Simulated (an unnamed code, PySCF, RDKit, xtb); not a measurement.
# GeOF: from the formula to a structure

Task: start from the formula GeOF (odd number of electrons), draw up candidate structures, narrow them down in stages, and characterise the one that lies lowest at 298.15 K.

Plan: many cheap relaxations first (GFN2-xTB), then density-functional screening, relaxation at B3LYP-D3(BJ)/def2-SVP, vibrations and a final energy. The numbers are computed, not measured.

### Step 1. Possible bonding patterns

All bonding patterns within simple valence rules are listed by program: one Lewis structure each, at most two rings and one unusual centre or charged pair. O–O, O–halogen and N–halogen bonds and N–N–N chains are not drawn. That gives 1 candidate.

| label | SMILES | spin |
| --- | --- | --- |
| c392 | [O]=[Ge][F] | doublet |

Candidates are built by distance geometry, with a force field where one applies, in up to four conformers (letters a to d). 2 starts with atoms placed at random are added, to find patterns that the rules miss.

### Step 2. First filter: tight binding

All 3 starts are relaxed the same way. One of them, c259 (atoms placed at random), in full:

start.xyz

```xyz
3
c259
F     -0.858480     1.141030    -0.385240
Ge     0.138650    -1.089220    -0.931610
O      1.434170    -0.529090     0.093670
```

Started as:

```sh
$ xtb start.xyz --gfn 2 --opt --uhf 1
```

Log, cut to the lines that bear on the results:

```text
* xtb version 6.7.1
[...]
          :  # basis functions                  18          :
[...]
          :  # electrons                        17          :
[...]
          :  Hamiltonian                  GFN2-xTB          :
[...]
          :  net charge                          0          :
          :  unpaired electrons                  1          :
[...]
   *** convergence criteria satisfied after 41 iterations ***
[...]
   *** GEOMETRY OPTIMIZATION CONVERGED AFTER 10 ITERATIONS ***
[...]
   *** convergence criteria satisfied after 3 iterations ***
[...]
         ::                     SUMMARY                     ::
         :::::::::::::::::::::::::::::::::::::::::::::::::::::
         :: total energy             -10.755933605935 Eh    ::
         :: gradient norm              0.000618783677 Eh/a0 ::
         :: HOMO-LUMO gap              4.753059717666 eV    ::
         ::.................................................::
         :: SCC energy               -10.771873151760 Eh    ::
         :: -> isotropic ES            0.000248815442 Eh    ::
         :: -> anisotropic ES          0.005143793796 Eh    ::
         :: -> anisotropic XC         -0.001377838641 Eh    ::
         :: -> dispersion             -0.001016337649 Eh    ::
         :: repulsion energy           0.015939545824 Eh    ::
         :: add. restraining           0.000000000000 Eh    ::
         :: total charge              -0.000000000000 e     ::
         :::::::::::::::::::::::::::::::::::::::::::::::::::::
[...]
         9        1.0000           -0.4498126             -12.2400 (HOMO)
        10                         -0.2751409              -7.4870 (LUMO)
[...]
     #   Z          covCN         q      C6AA      α(0)
     1   9 F        0.705    -0.216    11.410     3.988
     2  32 Ge       1.490     0.503   248.527    33.119
     3   8 O        0.785    -0.287    19.585     5.932
[...]
     #   Z sym  total        # sym  WBO       # sym  WBO       # sym  WBO
 ---------------------------------------------------------------------------
     1   9 F    1.276 --     2 Ge   1.075     3 O    0.200
     2  32 Ge   3.026 --     3 O    1.951     1 F    1.075
     3   8 O    2.151 --     2 Ge   1.951     1 F    0.200
 ---------------------------------------------------------------------------
[...]
molecular dipole:
                 x           y           z       tot (Debye)
 q only:       -0.357      -0.602      -0.507
   full:       -0.773      -0.827      -0.860       3.614
molecular quadrupole (traceless):
[...]
          | TOTAL ENERGY              -10.755933605935 Eh   |
          | GRADIENT NORM               0.000618783677 Eh/α |
          | HOMO-LUMO GAP               4.753059717666 eV   |
           -------------------------------------------------
[...]
```

### Step 3. The minima found

3 of the 3 relaxations converged; 2 ended on a minimum already found. 1 distinct structure remains:

```csv
label,start,SMILES after,spin,energy (kcal/mol)
c010,random and drawn,[O]=[Ge][F],doublet,0.0
```

GFN2-xTB has no spin polarisation, so it can't rank spin states and is rough for open shells.

### Step 4. Screening with a density functional

A choice of the minima (the low ones first, few conformers of a pattern, up to a cap) and the lowest that fell apart get a single point at r2SCAN-D4/def2-SVP on the tight-binding geometry, and one at HF/STO-3G for comparison. The first, c010:

input.yaml

```yaml
basis:
  gaussian:
    orbitals: def2-SVP
crystal:
  periodic: [false, false, false]
  atoms:
    - {symbol: F, position_ang: [0.303431, 0.571485, 1.332886]}
    - {symbol: Ge, position_ang: [0.194366, 0.233145, -0.488441]}
    - {symbol: O, position_ang: [-0.410707, -1.190631, -0.917745]}
magnetization:
  spin_polarized: true
  initial_magnetization: 1
hamiltonian:
  xc: {name: r2SCAN}
  dispersion: d4
scf:
  lower_state_search: "off"
```

Started as:

```sh
$ dft run input.yaml --threads 1 --pin off --max-ram 2610MiB --events-out events.jsonl --progress --plain --runs-dir runs
```

Log, cut to the lines that bear on the results:

```text
Warning: RAYON_NUM_THREADS=1 ignored (pool sized by the plan → 1); use --threads N
Functional definition: r2SCAN
  name "r2SCAN"
[...]
642 factors; their error is unknown
[...]
mean field -61268.05461546 eV, -2251.5594781391 hartree, gradient 4.1e-6 eV, S^2 0.758220; 0 other end points of the search recorded, 0 dependent functions left out
reference -61268.05462361 eV, -2251.5594784386 hartree; 25, 24 occupied and 35, 36 virtual orbitals, 642 factors
Total energy: -61268.06383721 eV, -2251.5598170321 hartree
Checks for a lower state left out: stability, starts, cluster_reference, orbital_swaps, neighbouring_geometries, increment
```

Run time: 3.6 s. Hardware: 1 thread of Intel Xeon at 2.50GHz (Skylake/Cascade Lake), shared host.

Relative energies in kcal/mol, each column from its lowest structure that stays in one piece:

```
label       SMILES     spin  GFN2-xTB  HF/STO-3G  r2SCAN-D4/def2-SVP
 c010  [O]=[Ge][F]  doublet       0.0        0.0                 0.0
```

### Step 5. Third filter: density-functional geometries

1 candidate is relaxed at B3LYP-D3(BJ)/def2-SVP (chosen among the lowest in one piece). The first, c010:

Changes to input.yaml since step 4:

```diff
@@ -13,5 +13,5 @@
 hamiltonian:
-  xc: {name: r2SCAN}
-  dispersion: d4
-scf:
-  lower_state_search: "off"
+  xc: {name: B3LYP}
+  dispersion: d3bj
+relax:
+  f_tol: 0.003
```

Started as:

```sh
$ dft run input.yaml --threads 1 --pin off --max-ram 2610MiB --events-out events.jsonl --progress --plain --runs-dir runs
```

Log, cut to the lines that bear on the results:

```text
Warning: RAYON_NUM_THREADS=1 ignored (pool sized by the plan → 1); use --threads N
[...]
Functional definition: B3LYP
  name "B3LYP"
[...]
613 factors; integrals over basis functions are off by at most 2.8e-4 eV
[...]
mean field -61271.43060910 eV, -2251.6835436169 hartree, gradient 6.7e-6 eV, S^2 0.757715; 2 other end points of the search recorded, 0 dependent functions left out
[...]
reference -61271.43076974 eV, -2251.6835495205 hartree; 25, 24 occupied and 35, 36 virtual orbitals, 613 factors
relax step   1: F+E_penalty+E_count = -61271.49452595 eV  Δ(F+E_penalty+E_count) = +0.000e0 eV  max|allowed force component| = 2.993e0 eV/Å  Δτ_max = 0.0000 Å  (53 SCF iters, accepted)
[...]
relax step   5: F+E_penalty+E_count = -61271.72342782 eV  Δ(F+E_penalty+E_count) = -2.318e-4 eV  max|allowed force component| = 5.680e-3 eV/Å  Δτ_max = 0.0046 Å  (40 SCF iters, accepted)
[...]
relax step   6: F+E_penalty+E_count = -61271.72343372 eV  Δ(F+E_penalty+E_count) = -5.906e-6 eV  max|allowed force component| = 1.486e-3 eV/Å  Δτ_max = 0.0015 Å  (34 SCF iters, accepted)
613 factors; integrals over basis functions are off by at most 4.0e-4 eV
[...]
mean field -61271.65920856 eV, -2251.6919444924 hartree, gradient 1.7e-5 eV, S^2 0.759749; 4 other end points of the search recorded, 0 dependent functions left out
[...]
reference -61271.65936751 eV, -2251.6919503336 hartree; 25, 24 occupied and 35, 36 virtual orbitals, 613 factors
Total energy: -61271.72359267 eV, -2251.6943105647 hartree
Atom 0 at     0.288345     0.534011     1.280012 Å, force     0.000276     0.000681     0.000898 eV/Å
Atom 1 at     0.221552     0.297636    -0.458048 Å, force     0.000343     0.000805     0.000173 eV/Å
Atom 2 at    -0.422807    -1.217648    -0.895264 Å, force    -0.000619    -0.001486    -0.001071 eV/Å
Dipole moment:     0.169390     0.385899    -0.150594 e Å
```

Wall time 36 s (1 thread of Intel Xeon at 2.50GHz (Skylake/Cascade Lake), shared host).

Energy change by step (eV): 0.0000, -0.1604, -0.2184, -0.2287, -0.2289, -0.2289.

After the run. Bond lengths: F1–Ge2 1.755 Å, Ge2–O3 1.704 Å. Angles: F1–Ge2–O3 112.8°.

### Step 6. After refinement

```csv
label,spin,r2SCAN-D4/def2-SVP (kcal/mol),"B3LYP-D3(BJ)/def2-SVP, relaxed (kcal/mol)",time
c010,doublet,0.0,0.0,36 s
```

### Step 7. Are they minima? Harmonic frequencies

The lowest few in one piece go on as finalists. Harmonic vibrations at B3LYP-D3(BJ)/def2-SVP test each finalist and give the zero-point energy and the thermal terms. The first, c010:

input.yaml

```yaml
crystal:
  periodic: [false, false, false]
  atoms:
    - {symbol: F, position_ang: [0.288345, 0.534011, 1.280012]}
    - {symbol: Ge, position_ang: [0.221552, 0.297636, -0.458048]}
    - {symbol: O, position_ang: [-0.422807, -1.217648, -0.895264]}
basis:
  gaussian:
    orbitals: def2-SVP
magnetization:
  spin_polarized: true
  initial_magnetization: 1
hamiltonian:
  xc: {name: B3LYP}
  dispersion: d3bj
scf:
  lower_state_search: "off"
phonons: {}
```

Started as:

```sh
$ dft run input.yaml --threads 1 --pin off --max-ram 2610MiB --events-out events.jsonl --progress --plain --runs-dir runs
```

Log, cut to the lines that bear on the results:

```text
Warning: RAYON_NUM_THREADS=1 ignored (pool sized by the plan → 1); use --threads N
[... 2 set-up lines as earlier in the session ...]
[...]
612 factors; integrals over basis functions are off by at most 3.3e-4 eV
[...]
mean field -61271.65920052 eV, -2251.6919441967 hartree, gradient 6.5e-6 eV, S^2 0.759749; 0 other end points of the search recorded, 0 dependent functions left out
[...]
reference -61271.65935907 eV, -2251.6919500233 hartree; 25, 24 occupied and 35, 36 virtual orbitals, 612 factors
[...]
612 factors; integrals over basis functions are off by at most 3.3e-4 eV
mean field -61271.65920579 eV, -2251.6919443905 hartree, gradient 1.9e-6 eV, S^2 0.759744; 0 other end points of the search recorded, 0 dependent functions left out
[...]
reference -61271.65936435 eV, -2251.6919502174 hartree; 25, 24 occupied and 35, 36 virtual orbitals, 612 factors
[...]
reference -61271.65936177 eV, -2251.6919501225 hartree; 25, 24 occupied and 35, 36 virtual orbitals, 612 factors
[...]
612 factors; integrals over basis functions are off by at most 3.3e-4 eV
mean field -61271.65918667 eV, -2251.6919436877 hartree, gradient 1.3e-6 eV, S^2 0.759748; 0 other end points of the search recorded, 0 dependent functions left out
[...]
reference -61271.65934522 eV, -2251.6919495145 hartree; 25, 24 occupied and 35, 36 virtual orbitals, 612 factors
Total energy: -61271.72358422 eV, -2251.6943102543 hartree
Atom 0 at     0.288345     0.534011     1.280012 Å, force     0.000227     0.000573     0.000972 eV/Å
Atom 1 at     0.221552     0.297636    -0.458048 Å, force     0.000399     0.000923    -0.000034 eV/Å
Atom 2 at    -0.422807    -1.217648    -0.895264 Å, force    -0.000626    -0.001497    -0.000938 eV/Å
Dipole moment:     0.169390     0.385900    -0.150595 e Å
Vibrations: 165.04 660.34 707.65 cm⁻¹, zero-point energy 0.095036 eV
Checks for a lower state left out: stability, starts, cluster_reference, orbital_swaps, neighbouring_geometries, increment
```

Run time: 42 s. Hardware: 1 thread of Intel Xeon at 2.50GHz (Skylake/Cascade Lake), shared host.

### Step 8. Thermal terms of the finalists

At 298.15 K and 1 atm, ideal gas, rigid rotor and harmonic oscillator:

```
label       SMILES     spin  point group  lowest mode (cm⁻¹)  zero-point (kcal/mol)  G − E (kcal/mol)
 c010  [O]=[Ge][F]  doublet           Cs                 165                    2.2             -15.1
```

### Step 9. Energies at the top level

Single points at CCSD(T)/def2-TZVPP on the refined geometries decide the order.

c010, CCSD(T)/def2-TZVPP:

input.yaml

```yaml
crystal:
  periodic: [false, false, false]
  atoms:
    - {symbol: F, position_ang: [0.288345, 0.534011, 1.280012]}
    - {symbol: Ge, position_ang: [0.221552, 0.297636, -0.458048]}
    - {symbol: O, position_ang: [-0.422807, -1.217648, -0.895264]}
basis:
  gaussian: {orbitals: def2-TZVPP}
magnetization: {spin_polarized: true, initial_magnetization: 1}
correlation: {method: ccsd_t, frozen_orbitals: {O: 1, F: 1, Ge: 9}}
scf: {omitted_lower_state_checks: [cluster_reference]}
```

Started as:

```sh
$ dft run input.yaml --threads 1 --pin off --max-ram 2610MiB --events-out events.jsonl --progress --plain --runs-dir runs
```

Log, cut to the lines that bear on the results:

```text
Warning: RAYON_NUM_THREADS=1 ignored (pool sized by the plan → 1); use --threads N
Functional definition: HF
  name "HF"
[...]
733 factors; integrals over basis functions are off by at most 1.2e-3 eV
[...]
mean field -61218.72424990 eV, -2249.7466206423 hartree, gradient 2.6e-6 eV, S^2 0.773638; 13 other end points of the search recorded, 0 dependent functions left out
11 core orbitals not correlated: weight in the atoms' cores, before any rotation towards them, 1.000 or more for the frozen orbitals, at most 0.000 for the correlated occupied ones
reference -61218.72424990 eV, -2249.7466206423 hartree; 14, 13 occupied and 85, 86 virtual orbitals, 733 factors
second order -18.09121499 eV of doubles, -0.00000000 eV of singles
cycle   1  -17.71033188 eV  change    3.8e-1 eV  update   1.2e-1
[...]
cycle  17  -18.57118826 eV  change    9.6e-6 eV  update   1.9e-5
perturbative correction -0.73023173 eV, -0.0268355212 hartree
Total energy: -61238.02566989 eV, -2250.4559347440 hartree
Checks for a lower state left out: cluster_reference
```

It took 88 s on 1 thread of Intel Xeon at 2.50GHz (Skylake/Cascade Lake), shared host; peak memory 0.69 GiB.

### Step 10. The ranking

Energies in kcal/mol from c010; G adds the thermal terms to the CCSD(T)/def2-TZVPP energy. The columns left of the relaxed level are at the tight-binding geometries.

```
label       SMILES     spin  GFN2-xTB  HF/STO-3G  r2SCAN-D4/def2-SVP  B3LYP-D3(BJ)/def2-SVP  HF/def2-TZVPP  MP2/def2-TZVPP  CCSD(T)/def2-TZVPP    G  share at equilibrium     T1
 c010  [O]=[Ge][F]  doublet       0.0        0.0                 0.0                    0.0            0.0             0.0                 0.0  0.0               100.0 %  0.066
```

Lowest found: c010, `[O]=[Ge][F]`, a doublet of point group Cs. Bond lengths: F1–Ge2 1.755 Å, Ge2–O3 1.704 Å. Angles: F1–Ge2–O3 112.8°.

```xyz
3

F     0.2883    0.5340    1.2800
Ge    0.2216    0.2976   -0.4580
O    -0.4228   -1.2176   -0.8953
```

### Step 11. Density, orbitals and dipole (PBE0/def2-TZVPD)

input.yaml

```yaml
crystal:
  periodic: [false, false, false]
  atoms:
    - {symbol: F, position_ang: [0.288345, 0.534011, 1.280012]}
    - {symbol: Ge, position_ang: [0.221552, 0.297636, -0.458048]}
    - {symbol: O, position_ang: [-0.422807, -1.217648, -0.895264]}
basis:
  gaussian:
    orbitals: def2-TZVPD
magnetization:
  spin_polarized: true
  initial_magnetization: 1
hamiltonian:
  xc: {name: PBE0}
output: {forces: true, orbitals: {seedname: orbitals}}
```

Started as:

```sh
$ dft run input.yaml --threads 1 --pin off --max-ram 2610MiB --events-out events.jsonl --progress --plain --runs-dir runs
```

Log, cut to the lines that bear on the results:

```text
Warning: RAYON_NUM_THREADS=1 ignored (pool sized by the plan → 1); use --threads N
Functional definition: PBE0
  name "PBE0"
[...]
807 factors; their error is unknown
[...]
mean field -61271.81168191 eV, -2251.6975477847 hartree, gradient 3.1e-5 eV, S^2 0.763942; 3 other end points of the search recorded, 0 dependent functions left out
[...]
reference -61271.81171784 eV, -2251.6975491049 hartree; 25, 24 occupied and 109, 110 virtual orbitals, 807 factors
Total energy: -61271.81171784 eV, -2251.6975491049 hartree
Atom 0 at     0.288345     0.534011     1.280012 Å, force     0.002853    -0.009984    -0.354396 eV/Å
Atom 1 at     0.221552     0.297636    -0.458048 Å, force    -0.196111    -0.442401     0.267699 eV/Å
Atom 2 at    -0.422807    -1.217648    -0.895264 Å, force     0.193257     0.452385     0.086697 eV/Å
Dipole moment:     0.192424     0.438281    -0.173076 e Å
```

Run time: 18 s. Hardware: 1 thread of Intel Xeon at 2.50GHz (Skylake/Cascade Lake), shared host.

### Step 12. Frequencies after a tight-binding relaxation (GFN2-xTB)

start.xyz

```xyz
3
c010
F      0.288345     0.534011     1.280012
Ge     0.221552     0.297636    -0.458048
O     -0.422807    -1.217648    -0.895264
```

Started as:

```sh
$ xtb start.xyz --gfn 2 --ohess tight --uhf 1
```

Log, cut to the lines that bear on the results:

```text
* xtb version 6.7.1
[...]
          :  # basis functions                  18          :
[...]
          :  # electrons                        17          :
[...]
          :  Hamiltonian                  GFN2-xTB          :
[...]
          :  net charge                          0          :
          :  unpaired electrons                  1          :
[...]
   *** convergence criteria satisfied after 13 iterations ***
[...]
   *** GEOMETRY OPTIMIZATION CONVERGED AFTER 8 ITERATIONS ***
[...]
   *** convergence criteria satisfied after 3 iterations ***
[...]
         ::                     SUMMARY                     ::
         :::::::::::::::::::::::::::::::::::::::::::::::::::::
         :: total energy             -10.755934264924 Eh    ::
         :: gradient norm              0.000245620467 Eh/a0 ::
         :: HOMO-LUMO gap              4.748730709582 eV    ::
         ::.................................................::
         :: SCC energy               -10.771737011953 Eh    ::
         :: -> isotropic ES            0.000220758818 Eh    ::
         :: -> anisotropic ES          0.005162413214 Eh    ::
         :: -> anisotropic XC         -0.001377985562 Eh    ::
         :: -> dispersion             -0.001016122963 Eh    ::
         :: repulsion energy           0.015802747029 Eh    ::
         :: add. restraining           0.000000000000 Eh    ::
         :: total charge               0.000000000000 e     ::
         :::::::::::::::::::::::::::::::::::::::::::::::::::::
[...]
         9        1.0000           -0.4497513             -12.2384 (HOMO)
        10                         -0.2752387              -7.4896 (LUMO)
[...]
     #   Z          covCN         q      C6AA      α(0)
     1   9 F        0.705    -0.216    11.412     3.989
     2  32 Ge       1.490     0.503   248.525    33.119
     3   8 O        0.785    -0.288    19.588     5.932
[...]
molecular dipole:
                 x           y           z       tot (Debye)
 q only:        0.285       0.636      -0.508
   full:        0.515       1.165      -0.623       3.604
molecular quadrupole (traceless):
[...]
          | TOTAL ENERGY              -10.755934264925 Eh   |
          | TOTAL ENTHALPY            -10.748053958133 Eh   |
          | TOTAL FREE ENERGY         -10.779852427713 Eh   |
          | GRADIENT NORM               0.000245620603 Eh/α |
[...]
```

### Step 13. Electronic excitations (TD-B3LYP/def2-SVPD)

calc.py

```python
from pyscf import gto, dft, tdscf

mol = gto.M(
    atom='F 0.288345 0.534011 1.280012; Ge 0.221552 0.297636 -0.458048; O -0.422807 -1.217648 -0.895264',
    max_memory=1860,
    charge=0,
    basis='def2-svpd',
    verbose=3,
    spin=1,
)

mf = dft.UKS(mol)
mf.xc = 'b3lyp'
mf = mf.density_fit(auxbasis='def2-universal-jkfit')
mf.grids.level = 2
mf.max_cycle = 100
mf.kernel()
if not mf.converged:
    mf = mf.newton().run(mf.mo_coeff, mf.mo_occ)

e_final = mf.e_tot
print(f'total energy: {e_final:.8f} hartree')

td = tdscf.TDA(mf)
td.nstates = 5
td.kernel()
td.analyze()
roots = td.e * 27.211386
osc = td.oscillator_strength()
print('state   eV      nm      f')
for i, (w, f) in enumerate(zip(roots, osc), 1):
    print('%3d %9.4f %8.1f %9.5f' % (i, w, 1239.842 / w, f))
```

Started as:

```sh
$ OMP_NUM_THREADS=1 python calc.py
```

Log:

```text
WARN: HOMO -0.272720801696066 >= LUMO -0.272720801696065

converged SCF energy = -2251.71409361758  <S^2> = 0.76031019  2S+1 = 2.0102838
total energy: -2251.71409362 hartree
Excitation energies (eV)
[1.21653737 1.28861054 4.01745987 4.17093795 4.74749415]

** Excitation energies and oscillator strengths **
state   eV      nm      f
  1    1.2165   1019.2   0.00105
  2    1.2886    962.2   0.00832
  3    4.0175    308.6   0.04085
  4    4.1709    297.3   0.00713
  5    4.7475    261.2   0.00007
```

The roots found:

```csv
excited state,energy (eV),strength
1,1.217,0.0010
2,1.289,0.0083
3,4.017,0.0408
4,4.171,0.0071
5,4.747,0.0001
```

(Part 1 of 2 ends here.)
